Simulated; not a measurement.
# Sn2SeS: from a guess to a relaxed structure, part 4 of 4

Aim: relax a trial structure of Sn2SeS and see where it ends, then test the end with a random kick.

DFT PBE, scalar-relativistic, plane waves, PAW. The steps go on from the part before.

### Step 10. Second relaxation, mesh chosen anew (after the kick)

input.yaml

```yaml
crystal:
  lattice:
    - [4.3389149066, 0.0, -0.2143885088]
    - [0.0, 4.1785812488, 0.0]
    - [-2.0007870212, 0.0, 6.0647652445]
  atoms:
    - { symbol: Sn, position: [0.0584233601, 0.0, 0.0008078964] }
    - { symbol: Sn, position: [0.870105167, 0.5, 0.4886899843] }
    - { symbol: Se, position: [0.3905970992, 0.0, 0.458587962] }
    - { symbol: S, position: [0.6808753737, 0.5, 0.0519151575] }
basis:
  ecutwfc: 420
kpoints:
  mp_grid: { grid: [10, 8, 6] }
hamiltonian:
  xc: pbe
scf:
  occupations: { method: gaussian, width: 0.02 }
output:
  forces: true
  stress: true
  eigenvalues: true
relax:
  adjacent_minimum: "off"
  f_tol: 0.01
  max_steps: 80
  cell: { stress_tol: 0.05 }
```

Command:

```
dft run input.yaml --threads 1 --pin off --max-ram 3072MiB --backend cpu --events-out ev --progress --plain --runs-dir out
```

Standard output, cut to the lines that bear on the results:

```text
Warning: RAYON_NUM_THREADS=1 ignored (pool sized by the plan → 1); use --threads N
[...]
Pseudopotentials: kind: paw
Pseudopotential: Sn, paw, valence charge 14, recommended cutoff 420 eV (normal), Sn.paw
Pseudopotential: Se, paw, valence charge 16, recommended cutoff 420 eV (normal), Se.paw
Pseudopotential: S, paw, valence charge 6, recommended cutoff 420 eV (normal), S.paw
Functional definition: PBE
[...]
Crystal: 4 atoms, lattice volume = 108.165 Å³
[...]
  F+E_penalty+E_count = -18421.28312706 eV   max|allowed force component| = 3.327e-3 eV/Å   (the final SCF, on the basis selected at the relaxed cell)
  cell:  # Å, volume = 108.1649 Å³
    - [4.3389149066, 0.0, -0.2143885088]
    - [0.0, 4.1785812488, 0.0]
    - [-2.0007870212, 0.0, 6.0647652445]
  atoms:
    - { symbol: Sn, position: [0.0584233601, 0.0, 0.0008078963999999997] }
    - { symbol: Sn, position: [0.870105167, 0.5, 0.48868998429999994] }
    - { symbol: Se, position: [0.3905970992, 0.0, 0.458587962] }
    - { symbol: S, position: [0.6808753737, 0.5, 0.0519151575] }
```

Run time: 48 s. Hardware: 1 thread of Intel Xeon 6975P-C (Granite Rapids), shared host; peak memory 0.71 GiB.

Step by step:

```
step  E - E(step 1) (eV/cell)  largest force component (eV/Å)  pressure (GPa)  volume (Å³)
   1                   0.0000                          0.0033            0.01       108.16
   2                   0.0000                          0.0033            0.01       108.16
```

Step 1 is the start. Step 2 repeats the geometry before it on a plane-wave basis chosen anew for that cell, so its energy need not be comparable with the rows above.

|  | before | after | change |
| --- | --- | --- | --- |
| a (Å) | 4.344 | 4.344 | 0.0 % |
| b (Å) | 4.179 | 4.179 | 0.0 % |
| c (Å) | 6.386 | 6.386 | 0.0 % |
| volume (Å³/atom) | 27.04 | 27.04 | 0.0 % |
| shortest distance (Å) | 2.609 | 2.609 | 0.0 % |
| space group (0.01 Å) | Pm | Pm | same |

The run keeps the 2 symmetry operations of the start, so it could not have lowered the symmetry.

### Step 11. Changing settings: mp_grid.grid [5, 4, 3], occupations.method methfessel_paxton, occupations.width 0.15, lower_state_search standard

input.yaml, as its differences from that of step 10:

```diff
@@ -13,3 +13,3 @@
 kpoints:
-  mp_grid: { grid: [10, 8, 6] }
+  mp_grid: { grid: [5, 4, 3] }
 hamiltonian:
@@ -17,11 +17,7 @@
 scf:
-  occupations: { method: gaussian, width: 0.02 }
+  occupations: { method: methfessel_paxton, width: 0.15 }
+  lower_state_search: standard
 output:
   forces: true
+  eigenvalues: true
   stress: true
-  eigenvalues: true
-relax:
-  adjacent_minimum: "off"
-  f_tol: 0.01
-  max_steps: 80
-  cell: { stress_tol: 0.05 }
```

Command:

```
dft run input.yaml --threads 1 --pin off --max-ram 3072MiB --backend cpu --events-out ev --progress --plain --runs-dir out
```

Standard output, cut to the lines that bear on the results:

```text
Warning: RAYON_NUM_THREADS=1 ignored (pool sized by the plan → 1); use --threads N
[...]
[... 5 set-up lines as earlier in the session ...]
[...]
Crystal: 4 atoms, lattice volume = 108.165 Å³
[...]
--- Forces (eV/Å), atoms counted from 1 ---
  atom   1  Sn     0.00551614     0.00000000     0.01818184
  atom   2  Sn    -0.03265954     0.00000000    -0.00862722
  atom   3  Se     0.03360054    -0.00000000    -0.01452659
  atom   4  S     -0.00648911    -0.00000000     0.00499475
[...]
--- Stress (GPa, compression-positive) ---
       -0.169766      -0.000000       0.005502
       -0.000000       0.058852       0.000000
        0.005501       0.000000       0.023411
  P = ⅓ Tr σ = -0.0292 GPa (-0.292 kbar)
--- Band table (eV; the first three rows and the last of 24) ---
[...]
```

It took 3.3 s on 1 thread of Intel Xeon 6975P-C (Granite Rapids), shared host; peak memory 0.41 GiB.

```
    run     ending        energy change  pressure (GPa)  gap (eV)  force (eV/Å)  cycles   time
step 10  converged                    0             0.0      0.47          0.00       -   48 s
variant  converged  -3.2 meV/atom (σ→0)             0.0      0.85          0.04       6  3.3 s
```

Changing the k-point mesh, smearing and search for lower states moves the energy by -3.2 meV/atom (σ→0 values), and the gap on the mesh goes from 0.47 to 0.85 eV and the largest force goes from 0.00 to 0.04 eV/Å. A gap read on a mesh depends on which points the mesh holds, and a coarse mesh shifts the density too.

### Step 12. Summary of results

This closing draws on all 4 parts.

```
                                    quantity                                                                       value
symmetry at the first end (tolerance 0.02 Å)                                                      space group Pm (No. 6)
                           conventional cell  a = 4.341 Å, b = 4.181 Å, c = 6.310 Å, α = 90.00°, β = 109.06°, γ = 90.00°
                                      volume                                                               27.07 Å³/atom
           energy over the elements, grey Sn                                                               -0.43 eV/atom
                             gap on the mesh                                                                     0.47 eV
```

The space group Pm (No. 6) is kept, at nearly the size of the first guess. A negative formation energy is needed for stability but isn't enough; other structures and compounds were not set against it here. It survived the kick, though modes of other wave vectors, which need another repeat, weren't probed. Where a structure here is layered, its layers are held mostly by dispersion, which this level lacks, so their spacing and the stiffness across them are unreliable there.

Spin-orbit coupling is left out, though the cell holds Sn; it can move the gap.
